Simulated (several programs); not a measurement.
**Mg₂TeS (ordering on zincblende) from semi-empirical methods to plane-wave DFT**

An ordered 4-atom cell of Mg₂TeS on the zincblende lattice (P-4m2), relaxed with r2SCAN in the unnamed code, was computed with several methods. The symmetry is P-4m2 (No. 115, tetragonal); a = 4.300 Å, c = 6.008 Å in the conventional setting, 27.77 Å³ an atom. Around S lie 4 Mg at 2.51 Å; around Mg lie 2 S at 2.51 Å and 2 Te at 2.75 Å; around Te lie 4 Mg at 2.75 Å. Simulation only: spin-unpolarised, and no claim that this is the phase found in nature.

Space group P-4m2 (No. 115). a = 4.300 Å, b = 4.300 Å, c = 6.008 Å, α = 90.00°, β = 90.00°, γ = 90.00°
```tsv
atom	site	symmetry	x	y	z
S	1a	-4m2	0.0000	0.0000	0.0000
Mg	2g	2mm.	0.0000	0.5000	0.7855
Te	1c	-4m2	0.5000	0.5000	0.5000
```

Gaps and times are for a single point on this cell; volume and bulk modulus come from each method's own relaxation or energy curve at fixed shape, which is too stiff where a cell has free coordinates or axes. Times are rough, from shared hosts (Arm Neoverse V1; Arm Neoverse V2). A dagger marks a closed or tiny gap in a crystal that DFT finds insulating: a failure of the method or a wrong SCF state. A double dagger marks a value from a curve with shape and coordinates held. PM6 (MOPAC), PM7 (MOPAC), GFN1-xTB (tblite), GFN2-xTB (tblite) treat a cluster of cells at its zone centre, which samples few k points: where these miss a band edge, the gap comes out too large for that reason alone. Gaps from k meshes are read at a limited set of points (mesh, symmetry points, PBE's band edges), so each method's own least gap may be somewhat smaller. xTB and the PM methods were fitted mostly to molecules, and can miss a solid's gap by electronvolts. Minimal bases can be far off for gaps. Times of the plane-wave ladder aren't listed, since it ran on unlike processors and cards. GLLB-SC's gap includes the derivative discontinuity. G0W0 is at finite bands, cutoff and mesh. d marks a direct gap, i an indirect one (no mark: not told apart), a dash a value that wasn't computed or didn't pass its checks.

```
                               method              kind  gap (eV)  own volume (Å³/atom)  bulk modulus (GPa)  atoms computed  processor time
                          PM7 (MOPAC)    semi-empirical      7.11                     –                   –         cluster               –
 light PBE (260 eV and a coarse mesh)  light plane-wave    1.67 i                     –                   –               4           1.6 s
                    GFN1-xTB (tblite)     tight binding     0.09†                26.72‡                 45‡         cluster               –
                          PM6 (MOPAC)    semi-empirical      3.55                     –                   –         cluster               –
                    GFN2-xTB (tblite)     tight binding     0.15†                28.86‡                 31‡         cluster               –
                                  PBE         semilocal    1.72 i                 28.30                 43‡               4               –
                       PBE/SZV (CP2K)       small basis    0.91 d                     –                   –               4               –
                      PBE/DZVP (CP2K)       small basis    1.68 i                     –                   –               4               –
               PBE/single zeta (GPAW)       small basis    1.80 i                     –                   –               4               –
                               r2SCAN         semilocal    2.20 i                 27.77                 47‡               4               –
                       GLLB-SC (GPAW)   model potential      3.61                     –                   –               4               –
                              PBE+SOC         semilocal    1.56 d                     –                   –               4               –
                                HSE06            hybrid    2.51 i                     –                   –               4               –
                                 PBE0            hybrid    3.17 i                     –                   –               4               –
G0W0@r2SCAN (140 eV screening cutoff)         many-body      3.26                     –                   –               4               –
 G0W0@HSE06 (140 eV screening cutoff)         many-body      3.38                     –                   –               4               –
   G0W0@PBE (210 eV screening cutoff)         many-body      3.01                     –                   –               4               –
```

Against HSE06 (2.51 eV) and with closed or daggered gaps left aside, the nearest gap at the points sampled is that of r2SCAN (-0.31 eV) and the farthest that of PM7 (MOPAC) (+4.60 eV). HSE06 is only a yardstick of convenience, and nearness to it can be luck.

Volumes against r2SCAN's: PBE +1.9 %.

Only the rows marked +SOC include spin-orbit coupling.
